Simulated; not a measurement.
# C2H6BFO: the cost of one run

Computed with an electronic-structure code, Gaussian basis. Level: PBE0-D4, def2-SVP first, then def2-TZVP.

115 further runs of the same task are left out: 1 that didn't finish, 114 set aside as unsound or not needed.

## Step 1: The starting structure

The guess: 11 atoms, charge 0, spin multiplicity 1.

Atoms are counted from 1 here; the program's logs count them from 0.

Bond lengths: B1–O3 1.319 Å, B1–C4 1.624 Å, B1–C6 1.565 Å, O3–C4 1.461 Å, C4–H7 1.090 Å, C4–H8 1.087 Å, C6–H9 1.086 Å, C6–H10 1.088 Å, C6–H11 1.087 Å. Angles: O3–B1–C4 58.4°, O3–B1–C6 142.7°, C4–B1–C6 142.3°, B1–O3–C4 71.3°, B1–C4–O3 50.3°, B1–C4–H7 133.0°, B1–C4–H8 115.7°, O3–C4–H7 108.5°, O3–C4–H8 112.5°, H7–C4–H8 111.1°, B1–C6–H9 112.4°, B1–C6–H10 110.5°, B1–C6–H11 110.8°, H9–C6–H10 108.3°, H9–C6–H11 107.3°, H10–C6–H11 107.4°.

Coordinates:

```
atom    x (Å)    y (Å)    z (Å)
  B1   0.2041  -0.2475  -0.2198
  F2  -1.3226   0.2888  -1.3160
  O3   1.3272   0.1220  -0.8055
  C4   0.6872   1.3033  -0.2308
  H5  -0.6506   1.0296  -0.6372
  C6  -0.4114  -1.3453   0.7099
  H7   0.6607   2.0856  -0.9899
  H8   1.1854   1.6490   0.6713
  H9  -1.3176  -1.0078   1.2052
 H10   0.3045  -1.6425   1.4733
 H11  -0.6669  -2.2352   0.1397
```

Distances that are to change: F2–H5 1.21 Å, B1–C4 1.62 Å, B1–F2 1.95 Å, C4–H5 1.42 Å.

## Step 2: Constrained relaxation of the guess

hold/in.yaml reads:

```yaml
crystal:
  periodic: [false, false, false]
  atoms:
    - {symbol: B, position_ang: [0.204100, -0.247500, -0.219800]}
    - {symbol: F, position_ang: [-1.322600, 0.288800, -1.316000]}
    - {symbol: O, position_ang: [1.327200, 0.122000, -0.805500]}
    - {symbol: C, position_ang: [0.687200, 1.303300, -0.230800]}
    - {symbol: H, position_ang: [-0.650600, 1.029600, -0.637200]}
    - {symbol: C, position_ang: [-0.411400, -1.345300, 0.709900]}
    - {symbol: H, position_ang: [0.660700, 2.085600, -0.989900]}
    - {symbol: H, position_ang: [1.185400, 1.649000, 0.671300]}
    - {symbol: H, position_ang: [-1.317600, -1.007800, 1.205200]}
    - {symbol: H, position_ang: [0.304500, -1.642500, 1.473300]}
    - {symbol: H, position_ang: [-0.666900, -2.235200, 0.139700]}
basis:
  gaussian: {orbitals: def2-SVP}
hamiltonian: {xc: pbe0, dispersion: d4}
relax: {f_tol: 0.04, max_steps: 150, escape_saddle: false, constraints: [{distance: [1, 4]}, {distance: [0, 3]}, {distance: [0, 1]}, {distance: [3, 4]}]}
```

Started as:

```console
dft run in.yaml --threads 4 --pin off --events-out ev --progress --plain --max-ram 9574MiB
```

**Question.** How long does this run take on 4 threads of Arm Neoverse V1, shared host?

About 8.5 s.
